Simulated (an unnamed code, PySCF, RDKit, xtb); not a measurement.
# SnH2Br2: ranking a sample of isomers

A sample of isomers of SnH2Br2 is drawn. Aim: find which of them has the lowest free energy at 298.15 K, then its properties. The sample is small against all isomers, and the most stable one of this formula need not be in it. One structure proposed beforehand is put among the starts (marked given), to see whether the search confirms or beats it.

Plan: many cheap relaxations first (GFN2-xTB), then density-functional screening, relaxation at PBE0-D4/def2-SVP, vibrations and a final energy. The numbers are computed, not measured.

## 1. Drawing up candidates

Isomers were drawn by moving bonds and hydrogen atoms under normal valences; this is a sample, not all of them. O–O, O–halogen and N–halogen bonds and N–N–N chains are not drawn. That gives 1 candidate.

```
label          SMILES     spin
 c115  [Br][SnH2][Br]  singlet
```

Candidates are built by distance geometry, with a force field where one applies, in up to four conformers (letters a to d).

## 2. Search with GFN2-xTB

All 2 starts are relaxed the same way. One of them, c115a (given structure), in full:

start.xyz reads:

```xyz
5
c115a
Br    -2.132500     0.486100    -0.913500
Br     1.260500    -1.652100    -1.223700
Sn     0.049300     0.068100     0.143600
H     -0.117300    -0.518700     1.767200
H      0.989900     1.542900     0.185000
```

Launch:

```console
xtb start.xyz --gfn 2 --opt
```

Log (excerpt; [...] marks lines left out):

```text
* xtb version 6.7.1
[...]
          :  # basis functions                  32          :
[...]
          :  # electrons                        20          :
[...]
          :  Hamiltonian                  GFN2-xTB          :
[...]
          :  net charge                          0          :
          :  unpaired electrons                  0          :
[...]
   *** convergence criteria satisfied after 19 iterations ***
[...]
   *** GEOMETRY OPTIMIZATION CONVERGED AFTER 10 ITERATIONS ***
[...]
   *** convergence criteria satisfied after 3 iterations ***
[...]
         ::                     SUMMARY                     ::
         :::::::::::::::::::::::::::::::::::::::::::::::::::::
         :: total energy             -11.365408673393 Eh    ::
         :: gradient norm              0.000004700845 Eh/a0 ::
         :: HOMO-LUMO gap              3.254046340524 eV    ::
         ::.................................................::
         :: SCC energy               -11.375401218193 Eh    ::
         :: -> isotropic ES            0.001345515971 Eh    ::
         :: -> anisotropic ES          0.002741149337 Eh    ::
         :: -> anisotropic XC         -0.004265474321 Eh    ::
         :: -> dispersion             -0.003829195570 Eh    ::
         :: repulsion energy           0.009992544800 Eh    ::
         :: add. restraining           0.000000000000 Eh    ::
         :: total charge              -0.000000000000 e     ::
         :::::::::::::::::::::::::::::::::::::::::::::::::::::
[...]
        10        2.0000           -0.4366040             -11.8806 (HOMO)
        11                         -0.3170200              -8.6266 (LUMO)
[...]
     #   Z          covCN         q      C6AA      α(0)
     1  35 Br       0.834    -0.172   189.544    22.197
     2  35 Br       0.834    -0.172   189.544    22.197
     3  50 Sn       3.512     0.309   320.819    32.791
     4   1 H        0.922     0.017     2.780     2.607
     5   1 H        0.922     0.017     2.780     2.607
[...]
     #   Z sym  total        # sym  WBO       # sym  WBO       # sym  WBO
 ---------------------------------------------------------------------------
     1  35 Br   1.258 --     3 Sn   0.920     4 H    0.120     5 H    0.120
     2  35 Br   1.258 --     3 Sn   0.920     4 H    0.120     5 H    0.120
     3  50 Sn   3.053 --     2 Br   0.920     1 Br   0.920     5 H    0.606
                             4 H    0.606
     4   1 H    1.000 --     3 Sn   0.606     5 H    0.153     2 Br   0.120
                             1 Br   0.120
     5   1 H    1.000 --     3 Sn   0.606     4 H    0.153     2 Br   0.120
                             1 Br   0.120
 ---------------------------------------------------------------------------
[...]
molecular dipole:
                 x           y           z       tot (Debye)
 q only:        0.356       0.446       0.832
   full:        0.604       0.758       1.414       4.357
molecular quadrupole (traceless):
[...]
          | TOTAL ENERGY              -11.365408673393 Eh   |
          | GRADIENT NORM               0.000004700845 Eh/α |
          | HOMO-LUMO GAP               3.254046340524 eV   |
           -------------------------------------------------
[...]
```

## 3. Distinct minima at GFN2-xTB

2 of the 2 relaxations converged; 1 ended on a minimum already found. 1 distinct structure remains:

```
label  start    SMILES after     spin  energy (kcal/mol)
c115a  given  [Br][SnH2][Br]  singlet                0.0
```

## 4. Single points on the low minima

A choice of the minima (the low ones first, few conformers of a pattern, up to a cap) and the lowest that fell apart get a single point at r2SCAN-D4/def2-SVP on the tight-binding geometry, and one at HF/STO-3G for comparison. The lowest singlets are also tried as triplets at the same geometry (label ending in t). The first, c115a:

input.yaml reads:

```yaml
crystal:
  periodic: [false, false, false]
  atoms:
    - symbol: Br
      position_ang: [-2.127342, 0.487249, -0.887742]
    - symbol: Br
      position_ang: [1.260665, -1.628212, -1.202474]
    - symbol: Sn
      position_ang: [0.081633, 0.075070, 0.159314]
    - symbol: H
      position_ang: [-0.155631, -0.540934, 1.745674]
    - symbol: H
      position_ang: [0.990574, 1.533127, 0.143827]
basis:
  gaussian: {orbitals: def2-SVP}
hamiltonian: {xc: r2scan, dispersion: d4}
scf: {lower_state_search: "off"}
output: {orbitals: {seedname: orbitals}}
```

Launch:

```console
dft run input.yaml --threads 2 --pin off --max-ram 5220MiB --events-out events.jsonl --progress --plain --runs-dir runs
```

Log:

```text
Warning: RAYON_NUM_THREADS=2 ignored (pool sized by the plan → 2); use --threads N
Functional definition: r2SCAN
  name "r2SCAN"
  parameter k0 = 0.174
  parameter k1 = 0.065
  parameter a1 = 4.9479
  exchange = r2scan_x(k0 = k0, k1 = k1, a1 = a1)
  correlation = r2scan_c
these checks for a lower state are left out or cut short: stability, starts, cluster_reference, orbital_swaps, neighbouring_geometries, increment
1097 factors; their error is unknown
mean field evaluation 1: about -145943.0659 eV, gradient 1.4e1 eV
mean field evaluation 2: about -145942.9204 eV, gradient 1.6e1 eV
mean field evaluation 4: about -145943.6059 eV, gradient 5.5e-1 eV
mean field evaluation 8: about -145943.4981 eV, gradient 1.4e-2 eV
mean field -145943.49814151 eV, -5363.3246326445 hartree, gradient 1.5e-6 eV, S^2 0.000000; 0 other end points of the search recorded, 0 dependent functions left out
reference -145943.49815091 eV, -5363.3246329900 hartree; 47, 47 occupied and 53, 53 virtual orbitals, 1097 factors
Total energy: -145943.52826732 eV, -5363.3257397476 hartree
Checks for a lower state left out: stability, starts, cluster_reference, orbital_swaps, neighbouring_geometries, increment
```

It took 1 s on 2 threads of Intel Xeon Platinum 8488C (Sapphire Rapids), shared host.

Relative energies in kcal/mol, each column from its lowest structure that stays in one piece:

```
 label          SMILES     spin  GFN2-xTB  HF/STO-3G  r2SCAN-D4/def2-SVP
 c115a  [Br][SnH2][Br]  singlet       0.0        0.0                 0.0
c115at  [Br][SnH2][Br]  triplet         –          –               106.6
```

## 5. Relaxing the best candidates

2 candidates are relaxed at PBE0-D4/def2-SVP (chosen among the lowest in one piece, with other spins of them). The first, c115a:

input.yaml reads:

```yaml
basis:
  gaussian:
    orbitals: def2-SVP
crystal:
  periodic: [false, false, false]
  atoms:
    - {symbol: Br, position_ang: [-2.127342, 0.487249, -0.887742]}
    - {symbol: Br, position_ang: [1.260665, -1.628212, -1.202474]}
    - {symbol: Sn, position_ang: [0.081633, 0.075070, 0.159314]}
    - {symbol: H, position_ang: [-0.155631, -0.540934, 1.745674]}
    - {symbol: H, position_ang: [0.990574, 1.533127, 0.143827]}
hamiltonian:
  xc: pbe0
  dispersion: d4
scf:
  lower_state_search: off
relax:
  f_tol: 0.003
```

Launch:

```console
dft run input.yaml --threads 2 --pin off --max-ram 5220MiB --events-out events.jsonl --progress --plain --runs-dir runs
```

Log (excerpt; [...] marks lines left out):

```text
Warning: RAYON_NUM_THREADS=2 ignored (pool sized by the plan → 2); use --threads N
[...]
Functional definition: PBE0
  name "PBE0"
[...]
1131 factors; integrals over basis functions are off by at most 2.5e-4 eV
[...]
mean field -145925.66238150 eV, -5362.6691805536 hartree, gradient 4.3e-6 eV, S^2 0.000000; 0 other end points of the search recorded, 0 dependent functions left out
[...]
reference -145925.66240861 eV, -5362.6691815497 hartree; 47, 47 occupied and 53, 53 virtual orbitals, 1131 factors
relax step   1: F+E_penalty+E_count = -145925.78518892 eV  Δ(F+E_penalty+E_count) = +0.000e0 eV  max|allowed force component| = 3.631e-1 eV/Å  Δτ_max = 0.0000 Å  (13 SCF iters, accepted)
[...]
relax step   4: F+E_penalty+E_count = -145925.79590150 eV  Δ(F+E_penalty+E_count) = -6.002e-5 eV  max|allowed force component| = 2.525e-2 eV/Å  Δτ_max = 0.0050 Å  (13 SCF iters, accepted)
[...]
relax step   5: F+E_penalty+E_count = -145925.79594350 eV  Δ(F+E_penalty+E_count) = -4.201e-5 eV  max|allowed force component| = 7.592e-4 eV/Å  Δτ_max = 0.0015 Å  (13 SCF iters, accepted)
Total energy: -145925.79597051 eV, -5362.6740898592 hartree
Atom 0 at    -2.123156     0.500225    -0.867915 Å, force     0.000076     0.000282     0.000419 eV/Å
Atom 1 at     1.273090    -1.620368    -1.183415 Å, force     0.000275     0.000158     0.000400 eV/Å
Atom 2 at     0.091939     0.088004     0.183401 Å, force    -0.000325    -0.000407    -0.000759 eV/Å
Atom 3 at    -0.179438    -0.576518     1.728624 Å, force    -0.000049    -0.000082     0.000022 eV/Å
Atom 4 at     0.987464     1.534957     0.097904 Å, force     0.000023     0.000050    -0.000081 eV/Å
Dipole moment:     0.176110     0.220772     0.411877 e Å
Checks for a lower state left out: stability, starts, cluster_reference, orbital_swaps, neighbouring_geometries, increment
```

Wall time 9 s (2 threads of Intel Xeon Platinum 8488C (Sapphire Rapids), shared host).

Energy change by step (eV): 0.0000, -0.0047, -0.0107, -0.0107, -0.0108.

After the run. Bond lengths: Br1–Sn3 2.486 Å, Br2–Sn3 2.486 Å, Sn3–H4 1.704 Å, Sn3–H5 1.704 Å. Angles: Br1–Sn3–Br2 107.7°, Br1–Sn3–H4 107.8°, Br1–Sn3–H5 107.8°, Br2–Sn3–H4 107.8°, Br2–Sn3–H5 107.8°, H4–Sn3–H5 117.4°.

## 6. Ranking at PBE0-D4/def2-SVP

```
 label     spin  r2SCAN-D4/def2-SVP (kcal/mol)  PBE0-D4/def2-SVP, relaxed (kcal/mol)     time                       note
 c115a  singlet                            0.0                                   0.0      9 s                           
c115at  triplet                          106.6                                  65.3  3.8 min  fell apart (Br.[Br][SnH])
```

c115a: Bond lengths: Br1–Sn3 2.486 Å, Br2–Sn3 2.486 Å, Sn3–H4 1.704 Å, Sn3–H5 1.704 Å. Angles: Br1–Sn3–Br2 107.7°, Br1–Sn3–H4 107.8°, Br1–Sn3–H5 107.8°, Br2–Sn3–H4 107.8°, Br2–Sn3–H5 107.8°, H4–Sn3–H5 117.4°.

c115at: Bond lengths: Br1–Sn3 2.516 Å, Sn3–H4 1.746 Å, Br2–H5 1.463 Å. Angles: Br1–Sn3–H4 114.1°.

## 7. Are they minima? Harmonic frequencies

The lowest few in one piece go on as finalists (c115at drops out). Harmonic vibrations at PBE0-D4/def2-SVP test each finalist and give the zero-point energy and the thermal terms. The first, c115a:

input.yaml reads:

```yaml
crystal:
  periodic: [false, false, false]
  atoms:
    - {symbol: Br, position_ang: [-2.123156, 0.500225, -0.867915]}
    - {symbol: Br, position_ang: [1.273090, -1.620368, -1.183415]}
    - {symbol: Sn, position_ang: [0.091939, 0.088004, 0.183401]}
    - {symbol: H, position_ang: [-0.179438, -0.576518, 1.728624]}
    - {symbol: H, position_ang: [0.987464, 1.534957, 0.097904]}
basis:
  gaussian: {orbitals: def2-SVP}
hamiltonian: {xc: {name: PBE0}, dispersion: d4}
scf: {lower_state_search: off}
phonons: {}
```

Launch:

```console
dft run input.yaml --threads 2 --pin off --max-ram 5220MiB --events-out events.jsonl --progress --plain --runs-dir runs
```

Log (excerpt; [...] marks lines left out):

```text
Warning: RAYON_NUM_THREADS=2 ignored (pool sized by the plan → 2); use --threads N
Functional definition: PBE0
  name "PBE0"
[...]
1129 factors; integrals over basis functions are off by at most 2.9e-4 eV
[...]
mean field -145925.67300193 eV, -5362.6695708470 hartree, gradient 2.2e-6 eV, S^2 0.000000; 0 other end points of the search recorded, 0 dependent functions left out
[...]
reference -145925.67302893 eV, -5362.6695718395 hartree; 47, 47 occupied and 53, 53 virtual orbitals, 1129 factors
[...]
1129 factors; integrals over basis functions are off by at most 2.9e-4 eV
mean field -145925.67300681 eV, -5362.6695710267 hartree, gradient 2.0e-6 eV, S^2 0.000000; 0 other end points of the search recorded, 0 dependent functions left out
[...]
reference -145925.67303382 eV, -5362.6695720191 hartree; 47, 47 occupied and 53, 53 virtual orbitals, 1129 factors
[...]
reference -145925.67299864 eV, -5362.6695707263 hartree; 47, 47 occupied and 53, 53 virtual orbitals, 1129 factors
Total energy: -145925.79596980 eV, -5362.6740898330 hartree
Atom 0 at    -2.123156     0.500225    -0.867915 Å, force     0.000074     0.000282     0.000418 eV/Å
Atom 1 at     1.273090    -1.620368    -1.183415 Å, force     0.000275     0.000156     0.000400 eV/Å
Atom 2 at     0.091939     0.088004     0.183401 Å, force    -0.000327    -0.000410    -0.000765 eV/Å
Atom 3 at    -0.179438    -0.576518     1.728624 Å, force    -0.000051    -0.000085     0.000028 eV/Å
Atom 4 at     0.987464     1.534957     0.097904 Å, force     0.000028     0.000057    -0.000081 eV/Å
Dipole moment:     0.176110     0.220772     0.411877 e Å
Vibrations: 76.21 255.25 273.57 400.34 509.58 635.98 679.87 1962.15 1979.47 cm⁻¹, zero-point energy 0.419836 eV
Checks for a lower state left out: stability, starts, cluster_reference, orbital_swaps, neighbouring_geometries, increment
```

Run time: 18 s. Hardware: 2 threads of Intel Xeon Platinum 8488C (Sapphire Rapids), shared host.

## 8. Thermal terms of the finalists

At 298.15 K and 1 atm, ideal gas, rigid rotor and harmonic oscillator:

```
label          SMILES     spin  point group  lowest mode (cm⁻¹)  zero-point (kcal/mol)  G − E (kcal/mol)
c115a  [Br][SnH2][Br]  singlet          C2v                  76                    9.7             -10.4
```

## 9. Energies at the top level

Each finalist gets a single point at CCSD(T)/def2-SVP + MP2/def2-TZVPP - MP2/def2-SVP.

c115a, CCSD(T)/def2-SVP:

input.yaml, as its differences from that of step 7:

```diff
@@ -1 +1,3 @@
+basis:
+  gaussian: {orbitals: def2-SVP}
 crystal:
@@ -8,6 +10,3 @@
     - {symbol: H, position_ang: [0.987464, 1.534957, 0.097904]}
-basis:
-  gaussian: {orbitals: def2-SVP}
-hamiltonian: {xc: {name: PBE0}, dispersion: d4}
-scf: {lower_state_search: off}
-phonons: {}
+magnetization: {spin_polarized: false}
+correlation: {method: ccsd_t, frozen_orbitals: {Sn: 4, H: 0, Br: 9}}
```

Launch:

```console
dft run input.yaml --threads 2 --pin off --max-ram 5220MiB --events-out events.jsonl --progress --plain --runs-dir runs
```

Log (excerpt; [...] marks lines left out):

```text
Warning: RAYON_NUM_THREADS=2 ignored (pool sized by the plan → 2); use --threads N
Functional definition: HF
  name "HF"
[...]
1056 factors; integrals over basis functions are off by at most 4.1e-4 eV
[...]
mean field -145820.30589394 eV, -5358.7974010490 hartree, gradient 2.0e-6 eV, S^2 0.000000; 0 other end points of the search recorded, 0 dependent functions left out
22 core orbitals not correlated: weight in the atoms' cores, before any rotation towards them, 1.000 or more for the frozen orbitals, at most 0.000 for the correlated occupied ones
reference -145820.30589394 eV, -5358.7974010490 hartree; 25, 25 occupied and 53, 53 virtual orbitals, 1056 factors
second order -15.48291369 eV of doubles, -0.00000000 eV of singles
cycle   1  -15.59575724 eV  change   -1.1e-1 eV  update   7.4e-2
[...]
cycle   8  -15.97600617 eV  change   -2.7e-5 eV  update   2.1e-5
perturbative correction -0.35949541 eV, -0.0132112126 hartree
Total energy: -145836.64139552 eV, -5359.3977196596 hartree
```

Run time: 3.9 s. Hardware: 2 threads of Intel Xeon Platinum 8488C (Sapphire Rapids), shared host.

## 10. c115a at MP2/def2-TZVPP

input.yaml, as its differences from that of step 9:

```diff
@@ -1,3 +1 @@
-basis:
-  gaussian: {orbitals: def2-SVP}
 crystal:
@@ -10,3 +8,7 @@
     - {symbol: H, position_ang: [0.987464, 1.534957, 0.097904]}
-magnetization: {spin_polarized: false}
-correlation: {method: ccsd_t, frozen_orbitals: {Sn: 4, H: 0, Br: 9}}
+basis:
+  gaussian:
+    orbitals: def2-TZVPP
+correlation:
+  method: mp2
+  frozen_orbitals: {Sn: 4, H: 0, Br: 9}
```

Launch:

```console
dft run input.yaml --threads 2 --pin off --max-ram 5220MiB --events-out events.jsonl --progress --plain --runs-dir runs
```

Log:

```text
Warning: RAYON_NUM_THREADS=2 ignored (pool sized by the plan → 2); use --threads N
Functional definition: HF
  name "HF"
  exchange = exact_x
  correlation = 0
1266 factors; integrals over basis functions are off by at most 8.4e-4 eV
mean field evaluation 1: about -145836.5144 eV, gradient 1.8e1 eV
mean field evaluation 2: about -145836.6444 eV, gradient 1.8e1 eV
mean field evaluation 4: about -145837.8199 eV, gradient 1.8e0 eV
mean field evaluation 8: about -145837.8400 eV, gradient 1.2e-1 eV
mean field -145837.84010858 eV, -5359.4417715519 hartree, gradient 3.8e-6 eV, S^2 0.000000; 0 other end points of the search recorded, 0 dependent functions left out
22 core orbitals not correlated: weight in the atoms' cores, before any rotation towards them, 1.000 or more for the frozen orbitals, at most 0.000 for the correlated occupied ones
reference -145837.84010858 eV, -5359.4417715519 hartree; 25, 25 occupied and 127, 127 virtual orbitals, 1266 factors
second order -23.64120764 eV of doubles, -0.00000000 eV of singles
Total energy: -145861.48131622 eV, -5360.3105699079 hartree
```

Run time: 3.6 s. Hardware: 2 threads of Intel Xeon Platinum 8488C (Sapphire Rapids), shared host.

## 11. The ranking

Energies in kcal/mol from c115a; G adds the thermal terms to the CCSD(T)/def2-SVP + MP2/def2-TZVPP - MP2/def2-SVP energy. The columns left of the relaxed level are at the tight-binding geometries.

```
label          SMILES     spin  GFN2-xTB  HF/STO-3G  r2SCAN-D4/def2-SVP  PBE0-D4/def2-SVP  HF/def2-SVP  MP2/def2-SVP  CCSD(T)/def2-SVP + MP2/def2-TZVPP - MP2/def2-SVP    G  share at equilibrium     T1
c115a  [Br][SnH2][Br]  singlet       0.0        0.0                 0.0               0.0          0.0           0.0                                               0.0  0.0               100.0 %  0.007
```

Lowest found: c115a, `[Br][SnH2][Br]`, a singlet of point group C2v. Bond lengths: Br1–Sn3 2.486 Å, Br2–Sn3 2.486 Å, Sn3–H4 1.704 Å, Sn3–H5 1.704 Å. Angles: Br1–Sn3–Br2 107.7°, Br1–Sn3–H4 107.8°, Br1–Sn3–H5 107.8°, Br2–Sn3–H4 107.8°, Br2–Sn3–H5 107.8°, H4–Sn3–H5 117.4°.

```xyz
5

Br   -2.1232    0.5002   -0.8679
Br    1.2731   -1.6204   -1.1834
Sn    0.0919    0.0880    0.1834
H    -0.1794   -0.5765    1.7286
H     0.9875    1.5350    0.0979
```

## 12. Density, orbitals and dipole (PBE0/def2-TZVPD)

input.yaml reads:

```yaml
crystal:
  periodic: [false, false, false]
  atoms:
    - symbol: Br
      position_ang: [-2.123156, 0.500225, -0.867915]
    - symbol: Br
      position_ang: [1.273090, -1.620368, -1.183415]
    - symbol: Sn
      position_ang: [0.091939, 0.088004, 0.183401]
    - symbol: H
      position_ang: [-0.179438, -0.576518, 1.728624]
    - symbol: H
      position_ang: [0.987464, 1.534957, 0.097904]
basis:
  gaussian:
    orbitals: def2-TZVPD
hamiltonian:
  xc: pbe0
output:
  forces: true
  orbitals: {seedname: orbitals}
```

Launch:

```console
dft run input.yaml --threads 2 --pin off --max-ram 5220MiB --events-out events.jsonl --progress --plain --runs-dir runs
```

Log (excerpt; [...] marks lines left out):

```text
Warning: RAYON_NUM_THREADS=2 ignored (pool sized by the plan → 2); use --threads N
Functional definition: PBE0
  name "PBE0"
[...]
1534 factors; their error is unknown
[...]
mean field -145943.02292258 eV, -5363.3071686707 hartree, gradient 2.5e-5 eV, S^2 0.000000; 0 other end points of the search recorded, 0 dependent functions left out
[...]
reference -145943.02296739 eV, -5363.3071703175 hartree; 47, 47 occupied and 141, 141 virtual orbitals, 1534 factors
Total energy: -145943.02296739 eV, -5363.3071703175 hartree
Atom 0 at    -2.123156     0.500225    -0.867915 Å, force     0.197438    -0.037410     0.092843 eV/Å
Atom 1 at     1.273090    -1.620368    -1.183415 Å, force    -0.105990     0.152049     0.121031 eV/Å
Atom 2 at     0.091939     0.088004     0.183401 Å, force    -0.052558    -0.065886    -0.122919 eV/Å
Atom 3 at    -0.179438    -0.576518     1.728624 Å, force     0.014251     0.036596    -0.092568 eV/Å
Atom 4 at     0.987464     1.534957     0.097904 Å, force    -0.053142    -0.085350     0.001613 eV/Å
Dipole moment:     0.170716     0.214010     0.399262 e Å
```

Run time: 6 s. Hardware: 2 threads of Intel Xeon Platinum 8488C (Sapphire Rapids), shared host; peak memory 0.7 GiB.

[end of part 1 of 2]
